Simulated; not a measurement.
**CaAt2 (CaI2-type): how the settings move a single-point run**

How sensitive is a single-point run of CaAt2 (CaI2-type) to its settings? A reference run comes first, then five runs with altered input.

Method: reference: DFT PBEsol, scalar-relativistic, plane waves, PAW.

## (1) The starting structure

It takes space group P-3m1 (No. 164, trigonal). The conventional cell has a = 4.501 Å, b = 4.501 Å, c = 9.147 Å, α = 90.00°, β = 90.00°, γ = 120.00°. Ca (site symmetry -3m) is surrounded by 6 At at 3.20 Å. At (site symmetry 3m) is surrounded by 3 Ca at 3.20 Å.

Coordinates:

```cif
data_structure
_symmetry_space_group_name_H-M 'P 1'
_symmetry_Int_Tables_number 1
_cell_length_a 4.5007
_cell_length_b 4.5007
_cell_length_c 9.1475
_cell_angle_alpha 90.000
_cell_angle_beta 90.000
_cell_angle_gamma 120.000
_cell_volume 160.47
loop_
_atom_site_label
_atom_site_type_symbol
_atom_site_fract_x
_atom_site_fract_y
_atom_site_fract_z
_atom_site_occupancy
Ca1 Ca 0.00000 0.00000 0.00000 1
At1 At 0.33333 0.66667 0.20472 1
At2 At 0.66667 0.33333 0.79528 1
```

## (2) Baseline

Input file input.yaml:

```yaml
crystal:
  lattice:
    - [4.5006984917, 0.0, 0.0]
    - [-2.2503492459, 3.8977192286, 0.0]
    - [0.0, 0.0, 9.147483861]
  atoms:
    - { symbol: Ca, position: [0.0, 0.0, 0.0] }
    - { symbol: At, position: [0.3333333333, 0.6666666667, 0.2047216944] }
    - { symbol: At, position: [0.6666666667, 0.3333333333, 0.7952783056] }
basis:
  ecutwfc: 600
  ecutrho_ratio: 5
kpoints:
  mp_grid: { grid: [6, 6, 4] }
  band_path:
    path:
      - [[0.0, 0.0, 0.0], [0.5, 0.0, 0.0], [0.33333333, 0.33333333, 0.0], [0.0, 0.0, 0.0], [0.0, 0.0, 0.5], [0.5, 0.0, 0.5], [0.33333333, 0.33333333, 0.5], [0.0, 0.0, 0.5]]
      - [[0.5, 0.0, 0.5], [0.5, 0.0, 0.0]]
      - [[0.33333333, 0.33333333, 0.5], [0.33333333, 0.33333333, 0.0]]
    npoints: 14
hamiltonian:
  xc: pbesol
scf:
  occupations: { method: gaussian, width: 0.05 }
  n_extra_bands: 14
output:
  forces: true
  stress: true
  eigenvalues: true
  populations: true
  dos: { projected: true, de: 0.02, nscf_kmesh: { grid: [9, 9, 6] } }
  bader: false
  write_density: true
  write_potential: true
  elf: true
  volumetric_format: npy
```

On the command line:

```sh
dft run input.yaml --threads 4 --pin off --max-ram 4096MiB --backend cpu --events-out ev --progress --plain --runs-dir out
```

Excerpt of the output:

```text
[...]
Basis set: ecut = 600 eV, 5287 PW (Γ), exchange–correlation on 90×90×180 points (8 copies of the dense FFT grid, shifted against one another)
[...]
k-points: 24 of 144
[...]
SCF iter   1: F=—  HF=-36982.408739 eV  |F-HF|=—  |Δ(HF+E_count)|=         —  Δρ=1.12e-2  dr2=4.52e-1  ethr=3.10e-3  ⟨swp⟩=9.4  Hψ=5636  notcnv=0  defer=19
preconditioner: auto → Resta (q_TF=auto, 2.316 Å⁻¹)  ε∞=2.1  [insulator: Δε(μ)=3.085 eV  Ē_g=11.090 eV  σ=0.050 eV  W_gap=1.00  n_scr=36 (ndim 8)  ℏωp=11.7 eV  f_vac=0.286  D(μ)=0.00/eV (n_scr^D=0)  ε∞_Penn≈2.1]
SCF iter   2: F=—  HF=-36982.318189 eV  |F-HF|=—  |Δ(HF+E_count)|=   9.05e-2  Δρ=5.94e-3  dr2=6.86e-2  ethr=7.54e-4  ⟨swp⟩=2.8  Hψ=1473  notcnv=0  defer=156
[...]
SCF iter   7: F=—  HF=-36982.320100 eV  |F-HF|=—  |Δ(HF+E_count)|=   1.77e-6  Δρ=8.26e-6  dr2=2.09e-7  ethr=2.01e-9  ⟨swp⟩=3.1  Hψ=1582  notcnv=0  defer=156
SCF iter   8: F=-36982.320100 eV  HF=-36982.320100 eV  |F-HF|=1.85e-8  |Δ(HF+E_count)|=   1.15e-7  Δρ=1.36e-6  dr2=1.14e-8  ethr=1.67e-10  ⟨swp⟩=18.7  Hψ=8324  notcnv=0
[...]
SCF converged after 8 iterations
Free energy (F): -36982.320100 eV
[...]
E sigma→0 (E₀):  -36982.320100 eV
Fermi energy:    4.998651 eV
[...]
  P = ⅓ Tr σ = -0.0187 GPa (-0.187 kbar)
[...]
```

Run time: 20 s. Hardware: 4 threads of Arm Neoverse V1, shared host; peak memory 1.1 GiB.

## (3) Variant: basis.precision f64, mp_grid.grid [8, 8, 5], occupations.width 0.005, eigensolver.kind davidson

Input file input.yaml:

```yaml
crystal:
  lattice:
    - [4.500698491708, 2.886742223956e-11, 0.0]
    - [-2.250349245879, 3.897719228579, 0.0]
    - [0.0, 0.0, 9.147483861]
  atoms:
    - { symbol: Ca, position: [0.0, 0.0, 0.0] }
    - { symbol: At, position: [0.3333333333333, 0.6666666666667, 0.2047216944] }
    - { symbol: At, position: [0.6666666666667, 0.3333333333333, 0.7952783056] }
basis:
  ecutwfc: 600
  ecutrho_ratio: 5
  precision: f64
kpoints:
  mp_grid: { grid: [8, 8, 5] }
hamiltonian:
  xc: pbesol
scf:
  occupations: { method: gaussian, width: 0.005 }
  eigensolver: { kind: davidson }
output:
  forces: true
  stress: true
  write_density: true
  write_potential: true
  elf: true
  volumetric_format: npy
```

On the command line:

```sh
dft run input.yaml --threads 4 --pin off --max-ram 4096MiB --backend cpu --events-out ev --progress --plain --runs-dir out
```

What it wrote, cut to the lines that bear on the results:

```text
Warning: basis.ecutwfc = 600 eV is below the records' recommended 620 eV, and the density's cutoff is lower with it unless basis.ecutrho_ratio is high enough to keep the records' density cutoff: compare with a run at a higher cutoff
Warning: RAYON_NUM_THREADS=4 ignored (pool sized by the plan → 4); use --threads N
[...]
Pseudopotentials: kind: paw
Pseudopotential: Ca, paw, valence charge 10, recommended cutoff 420 eV (normal), Ca.paw
Pseudopotential: At, paw, valence charge 25, recommended cutoff 620 eV (normal), At.paw
Functional definition: PBEsol
[...]
Crystal: 3 atoms, lattice volume = 160.469 Å³
Basis set: ecut = 600 eV, 5287 PW (Γ), exchange–correlation on 90×90×180 points (8 copies of the dense FFT grid, shifted against one another)
Bands: 36, of which v1, the nominal top of the filled ones, is band 30 counted from 1 (29 counted from 0)
Symmetry: 12 space group operations
Space group: P-3m1 (ITA 164), of the structure as read, at distance tolerance 5.4e-5 Å
k-points: 40 of 320
[...]
SCF iter   1: F=—  HF=-36982.409583 eV  |F-HF|=—  |Δ(HF+E_count)|=         —  Δρ=1.15e-2  dr2=5.27e-1  ethr=8.49e-4  ⟨swp⟩=7.1  Hψ=8134  notcnv=0
[...]
SCF iter   8: F=-36982.320746 eV  HF=-36982.320746 eV  |F-HF|=4.16e-8  |Δ(HF+E_count)|=   9.16e-7  Δρ=2.45e-6  dr2=1.18e-8  ethr=3.76e-10  ⟨swp⟩=4.0  Hψ=3245  notcnv=0  defer=2
[...]
WARN: The input density's exchange-correlation potential varies sharply where the density is thin. Do not read a vacuum level from v_tot or v_xc, or from such a field of the output density. On a cell that repeats whose density bears no net charge and no dipole along the vacuum's axis use [...]
SCF converged after 8 iterations
Free energy (F): -36982.320746 eV
[...]
E sigma→0 (E₀):  -36982.320746 eV
Fermi energy:    4.998915 eV
[...]
--- Forces (eV/Å), atoms counted from 1 ---
  atom   1  Ca    -0.00000000     0.00000000     0.00000000
  atom   2  At    -0.00000000    -0.00000000    -0.00970389
  atom   3  At     0.00000000     0.00000000     0.00970389
[...]
--- Stress (GPa, compression-positive) ---
        0.013750      -0.000000       0.000000
       -0.000000       0.013750      -0.000000
        0.000000      -0.000000      -0.093781
  P = ⅓ Tr σ = -0.0221 GPa (-0.221 kbar)
--- Band table (eV; the first three rows and the last of 40) ---
[...]
```

Run time: 9.4 s. Hardware: 4 threads of Arm Neoverse V1, shared host; peak memory 0.73 GiB.

Changing the arithmetic precision, k-point mesh, smearing and solver leaves the energy as it was (-0.2 meV/atom).

## (4) Variant: occupations.width 0.15

Input file input.yaml:

```yaml
crystal:
  lattice:
    - [4.500698491708, 2.886742223956e-11, 0.0]
    - [-2.250349245879, 3.897719228579, 0.0]
    - [0.0, 0.0, 9.147483861]
  atoms:
    - { symbol: Ca, position: [0.0, 0.0, 0.0] }
    - { symbol: At, position: [0.3333333333333, 0.6666666666667, 0.2047216944] }
    - { symbol: At, position: [0.6666666666667, 0.3333333333333, 0.7952783056] }
basis:
  ecutwfc: 600
  ecutrho_ratio: 5
kpoints:
  mp_grid: { grid: [6, 6, 4] }
hamiltonian:
  xc: pbesol
scf:
  occupations: { method: gaussian, width: 0.15 }
output:
  forces: true
  stress: true
```

On the command line:

```sh
dft run input.yaml --threads 4 --pin off --max-ram 4096MiB --backend cpu --events-out ev --progress --plain --runs-dir out
```

What it wrote, cut to the lines that bear on the results:

```text
Warning: basis.ecutwfc = 600 eV is below the records' recommended 620 eV, and the density's cutoff is lower with it unless basis.ecutrho_ratio is high enough to keep the records' density cutoff: compare with a run at a higher cutoff
Warning: RAYON_NUM_THREADS=4 ignored (pool sized by the plan → 4); use --threads N
[...]
[... 4 set-up lines as earlier in the session ...]
[...]
Crystal: 3 atoms, lattice volume = 160.469 Å³
Basis set: ecut = 600 eV, 5287 PW (Γ), exchange–correlation on 90×90×180 points (8 copies of the dense FFT grid, shifted against one another)
Bands: 35, of which v1, the nominal top of the filled ones, is band 30 counted from 1 (29 counted from 0)
[... 2 set-up lines as earlier in the session ...]
k-points: 24 of 144
[...]
SCF iter   1: F=—  HF=-36982.409954 eV  |F-HF|=—  |Δ(HF+E_count)|=         —  Δρ=1.13e-2  dr2=4.89e-1  ethr=3.10e-3  ⟨swp⟩=8.3  Hψ=3858  notcnv=0
[...]
SCF iter   8: F=-36982.320100 eV  HF=-36982.320100 eV  |F-HF|=3.20e-8  |Δ(HF+E_count)|=   4.74e-7  Δρ=2.34e-6  dr2=1.27e-8  ethr=1.67e-10  ⟨swp⟩=5.0  Hψ=3138  notcnv=0
[...]
SCF converged after 8 iterations
Free energy (F): -36982.320100 eV
[...]
E sigma→0 (E₀):  -36982.320100 eV
Fermi energy:    4.997431 eV
[...]
--- Forces (eV/Å), atoms counted from 1 ---
  atom   1  Ca     0.00000000     0.00000000     0.00000000
  atom   2  At    -0.00000000     0.00000000    -0.00989979
  atom   3  At     0.00000000     0.00000000     0.00989979
[...]
--- Stress (GPa, compression-positive) ---
        0.019251      -0.000000       0.000000
       -0.000000       0.019251      -0.000000
        0.000000      -0.000000      -0.094538
  P = ⅓ Tr σ = -0.0187 GPa (-0.187 kbar)
```

It took 2.9 s on 4 threads of Arm Neoverse V1, shared host; peak memory 0.7 GiB.

The changed input (smearing) leaves the energy the same to the digits printed.

## (5) Changing settings: mixing.algorithm anderson, mixing.beta 0.1, mixing.ndim 2

Input file input.yaml:

```yaml
crystal:
  lattice:
    - [4.500698491708, 2.886742223956e-11, 0.0]
    - [-2.250349245879, 3.897719228579, 0.0]
    - [0.0, 0.0, 9.147483861]
  atoms:
    - { symbol: Ca, position: [0.0, 0.0, 0.0] }
    - { symbol: At, position: [0.3333333333333, 0.6666666666667, 0.2047216944] }
    - { symbol: At, position: [0.6666666666667, 0.3333333333333, 0.7952783056] }
basis:
  ecutwfc: 600
  ecutrho_ratio: 5
kpoints:
  mp_grid: { grid: [6, 6, 4] }
hamiltonian:
  xc: pbesol
scf:
  occupations: { method: gaussian, width: 0.05 }
  mixing: { algorithm: anderson, beta: 0.1, ndim: 2 }
output:
  forces: true
  stress: true
```

On the command line:

```sh
dft run input.yaml --threads 4 --pin off --max-ram 4096MiB --backend cpu --events-out ev --progress --plain --runs-dir out
```

What it wrote, cut to the lines that bear on the results:

```text
Warning: basis.ecutwfc = 600 eV is below the records' recommended 620 eV, and the density's cutoff is lower with it unless basis.ecutrho_ratio is high enough to keep the records' density cutoff: compare with a run at a higher cutoff
Warning: RAYON_NUM_THREADS=4 ignored (pool sized by the plan → 4); use --threads N
[...]
[... 4 set-up lines as earlier in the session ...]
[...]
Crystal: 3 atoms, lattice volume = 160.469 Å³
Basis set: ecut = 600 eV, 5287 PW (Γ), exchange–correlation on 90×90×180 points (8 copies of the dense FFT grid, shifted against one another)
Bands: 35, of which v1, the nominal top of the filled ones, is band 30 counted from 1 (29 counted from 0)
[... 2 set-up lines as earlier in the session ...]
k-points: 24 of 144
[...]
SCF iter   1: F=—  HF=-36982.409955 eV  |F-HF|=—  |Δ(HF+E_count)|=         —  Δρ=1.13e-2  dr2=4.89e-1  ethr=3.10e-3  ⟨swp⟩=8.8  Hψ=4001  notcnv=0
[...]
SCF iter  22: F=-36982.320100 eV  HF=-36982.320100 eV  |F-HF|=2.67e-7  |Δ(HF+E_count)|=   2.17e-7  Δρ=5.74e-6  dr2=9.16e-8  ethr=1.67e-10  ⟨swp⟩=3.0  Hψ=2927  notcnv=0
[...]
SCF converged after 22 iterations
Stability not checked: this state was not tested for a lower state beside it, because the mixer in use, unlike msr1, does not test its closes by its own steps (another_mixer; see scf.mixing.algorithm and scf.lower_state_search)
Free energy (F): -36982.320100 eV
[...]
E sigma→0 (E₀):  -36982.320100 eV
Fermi energy:    4.998881 eV
[...]
--- Forces (eV/Å), atoms counted from 1 ---
  atom   1  Ca    -0.00000000    -0.00000000     0.00000000
  atom   2  At    -0.00000000    -0.00000000    -0.00986987
  atom   3  At     0.00000000     0.00000000     0.00986987
[...]
--- Stress (GPa, compression-positive) ---
        0.019306       0.000000       0.000000
       -0.000000       0.019306      -0.000000
        0.000000      -0.000000      -0.094555
  P = ⅓ Tr σ = -0.0186 GPa (-0.186 kbar)
```

Wall time 5.3 s (4 threads of Arm Neoverse V1, shared host); peak memory 0.69 GiB.

Same state: the changed mixing leaves the energy within 0.5 meV/atom.

## (6) Variant: ecutrho_ratio 12, chi_scale 0.3

Input file input.yaml:

```yaml
crystal:
  lattice:
    - [4.500698491708, 2.886742223956e-11, 0.0]
    - [-2.250349245879, 3.897719228579, 0.0]
    - [0.0, 0.0, 9.147483861]
  atoms:
    - { symbol: Ca, position: [0.0, 0.0, 0.0] }
    - { symbol: At, position: [0.3333333333333, 0.6666666666667, 0.2047216944] }
    - { symbol: At, position: [0.6666666666667, 0.3333333333333, 0.7952783056] }
basis:
  ecutwfc: 600
  ecutrho_ratio: 12
kpoints:
  mp_grid: { grid: [6, 6, 4] }
hamiltonian:
  xc: pbesol
scf:
  occupations: { method: gaussian, width: 0.05 }
  initial_density: { chi_scale: 0.3 }
output:
  forces: true
  stress: true
```

On the command line:

```sh
dft run input.yaml --threads 4 --pin off --max-ram 4096MiB --backend cpu --events-out ev --progress --plain --runs-dir out
```

What it wrote, cut to the lines that bear on the results:

```text
Warning: basis.ecutwfc = 600 eV is below the records' recommended 620 eV, and the density's cutoff is lower with it unless basis.ecutrho_ratio is high enough to keep the records' density cutoff: compare with a run at a higher cutoff
Warning: RAYON_NUM_THREADS=4 ignored (pool sized by the plan → 4); use --threads N
[...]
[... 4 set-up lines as earlier in the session ...]
[...]
Crystal: 3 atoms, lattice volume = 160.469 Å³
Basis set: ecut = 600 eV, 5287 PW (Γ), exchange–correlation on 128×128×256 points (8 copies of the dense FFT grid, shifted against one another)
Bands: 35, of which v1, the nominal top of the filled ones, is band 30 counted from 1 (29 counted from 0)
[... 2 set-up lines as earlier in the session ...]
k-points: 24 of 144
[...]
SCF iter   1: F=—  HF=-37033.288038 eV  |F-HF|=—  |Δ(HF+E_count)|=         —  Δρ=3.58e-1  dr2=6.15e2  ethr=3.10e-3  ⟨swp⟩=13.8  Hψ=5126  notcnv=0
[...]
SCF iter  15: F=-36982.320100 eV  HF=-36982.320100 eV  |F-HF|=2.10e-9  |Δ(HF+E_count)|=   3.59e-8  Δρ=1.29e-6  dr2=3.45e-9  ethr=1.67e-10  ⟨swp⟩=16.3  Hψ=5264  notcnv=0
[...]
SCF converged after 15 iterations
Free energy (F): -36982.320100 eV
[...]
E sigma→0 (E₀):  -36982.320100 eV
Fermi energy:    4.998684 eV
[...]
--- Forces (eV/Å), atoms counted from 1 ---
  atom   1  Ca     0.00000000    -0.00000000     0.00000000
  atom   2  At    -0.00000000    -0.00000000    -0.00978207
  atom   3  At     0.00000000     0.00000000     0.00978207
[...]
--- Stress (GPa, compression-positive) ---
        0.019271      -0.000000       0.000000
       -0.000000       0.019271      -0.000000
        0.000000      -0.000000      -0.094538
  P = ⅓ Tr σ = -0.0187 GPa (-0.187 kbar)
```

Run time: 7.7 s. Hardware: 4 threads of Arm Neoverse V1, shared host; peak memory 1 GiB.

The changed input (numerical grids and start) leaves the energy the same to the digits printed.

## (7) Variant: ecutwfc 550 eV, mp_grid.grid [3, 3, 2], accuracy low

Input file input.yaml:

```yaml
crystal:
  lattice:
    - [4.500698491708, 2.886742223956e-11, 0.0]
    - [-2.250349245879, 3.897719228579, 0.0]
    - [0.0, 0.0, 9.147483861]
  atoms:
    - { symbol: Ca, position: [0.0, 0.0, 0.0] }
    - { symbol: At, position: [0.3333333333333, 0.6666666666667, 0.2047216944] }
    - { symbol: At, position: [0.6666666666667, 0.3333333333333, 0.7952783056] }
basis:
  ecutwfc: "550 eV"
  ecutrho_ratio: 5
kpoints:
  mp_grid: { grid: [3, 3, 2] }
hamiltonian:
  xc: pbesol
scf:
  occupations: { method: gaussian, width: 0.05 }
output:
  forces: true
  stress: true
accuracy: low
```

On the command line:

```sh
dft run input.yaml --threads 4 --pin off --max-ram 4096MiB --backend cpu --events-out ev --progress --plain --runs-dir out
```

What it wrote, cut to the lines that bear on the results:

```text
Warning: basis.ecutwfc = 550 eV is below the records' recommended 620 eV, and the density's cutoff is lower with it unless basis.ecutrho_ratio is high enough to keep the records' density cutoff: compare with a run at a higher cutoff
Warning: RAYON_NUM_THREADS=4 ignored (pool sized by the plan → 4); use --threads N
[...]
[... 4 set-up lines as earlier in the session ...]
[...]
Crystal: 3 atoms, lattice volume = 160.469 Å³
Basis set: ecut = 550 eV, 4757 PW (Γ), exchange–correlation on 80×80×160 points (8 copies of the dense FFT grid, shifted against one another)
Bands: 35, of which v1, the nominal top of the filled ones, is band 30 counted from 1 (29 counted from 0)
[... 2 set-up lines as earlier in the session ...]
k-points: 6 of 18
[...]
SCF iter   1: F=—  HF=-36982.324136 eV  |F-HF|=—  |Δ(HF+E_count)|=         —  Δρ=1.15e-2  dr2=4.91e-1  ethr=3.10e-3  ⟨swp⟩=8.3  Hψ=976  notcnv=0
[...]
SCF iter   8: F=-36982.231835 eV  HF=-36982.231835 eV  |F-HF|=6.45e-8  |Δ(HF+E_count)|=   6.61e-7  Δρ=2.62e-6  dr2=1.95e-8  ethr=1.67e-10  ⟨swp⟩=5.0  Hψ=741  notcnv=0
[...]
SCF converged after 8 iterations
Free energy (F): -36982.231835 eV
[...]
E sigma→0 (E₀):  -36982.231835 eV
Fermi energy:    5.016598 eV
[...]
--- Forces (eV/Å), atoms counted from 1 ---
  atom   1  Ca     0.00000000     0.00000000     0.00000000
  atom   2  At    -0.00000000    -0.00000000    -0.03991725
  atom   3  At     0.00000000     0.00000000     0.03991725
[...]
--- Stress (GPa, compression-positive) ---
        0.396585      -0.000000       0.000000
       -0.000000       0.396585      -0.000000
        0.000000      -0.000000      -0.204693
  P = ⅓ Tr σ = 0.1962 GPa (1.962 kbar)
```

Run time: 0.91 s. Hardware: 4 threads of Arm Neoverse V1, shared host; peak memory 0.52 GiB.

Changing the cutoff, k-point mesh and accuracy level moves the energy by +29.4 meV/atom, and the largest force goes from 0.01 to 0.04 eV/Å. The variant is not converged in its settings.

## (8) Side by side

```
                                                                                               run     ending        energy change  pressure (GPa)  gap (eV)  force (eV/Å)  cycles               time
                                                                                         reference  converged                    0             0.0      3.25          0.01       8  20 s (other work)
1: basis.precision f64, mp_grid.grid [8, 8, 5], occupations.width 0.005, eigensolver.kind davidson  converged  -0.2 meV/atom (σ→0)             0.0      3.25          0.01       8              9.4 s
                                                                         2: occupations.width 0.15  converged   0.0 meV/atom (σ→0)             0.0      3.25          0.01       8              2.9 s
                                      3: mixing.algorithm anderson, mixing.beta 0.1, mixing.ndim 2  converged         0.0 meV/atom             0.0      3.25          0.01      22              5.3 s
                                                                4: ecutrho_ratio 12, chi_scale 0.3  converged         0.0 meV/atom             0.0      3.25          0.01      15              7.7 s
                                           5: ecutwfc 550 eV, mp_grid.grid [3, 3, 2], accuracy low  converged       +29.4 meV/atom             0.2      3.25          0.04       8             0.91 s
```

Times don't compare one to one where runs were asked for different outputs or read a saved state (see the inputs); cycles count all SCF loops of a run, searches for a lower state included, where those made up much of it.

Residual by cycle in the longest SCF loop of each run; runs are numbered as in the table. The quantity is the density residual dr2, in eV.

```
cycle  reference   run 1    run 2    run 3   run 4    run 5
    1      0.452   0.527    0.489    0.489     615    0.491
    3    0.00704  0.0108  0.00746    0.147     131  0.00657
    5     1.3e-5  3.6e-5   2.6e-5   0.0333    18.6   3.3e-5
    7     2.1e-7  2.2e-7   1.2e-7  0.00959   0.119   2.6e-7
    9          -       -        -   7.2e-4  0.0655        -
   11          -       -        -   1.3e-4  0.0022        -
   12          -       -        -   5.5e-6  1.5e-4        -
   14          -       -        -   1.8e-6  1.7e-7        -
   16          -       -        -   8.2e-7       -        -
   18          -       -        -   3.6e-7       -        -
   20          -       -        -   1.7e-7       -        -
   22          -       -        -   9.2e-8       -        -
```

**Reading.** Among the runs that keep the physical model, «ecutwfc 550 eV, mp_grid.grid [3, 3, 2], accuracy low» moves the energy most (+29.4 meV/atom). The gap of the sound run lacks spin-orbit coupling.
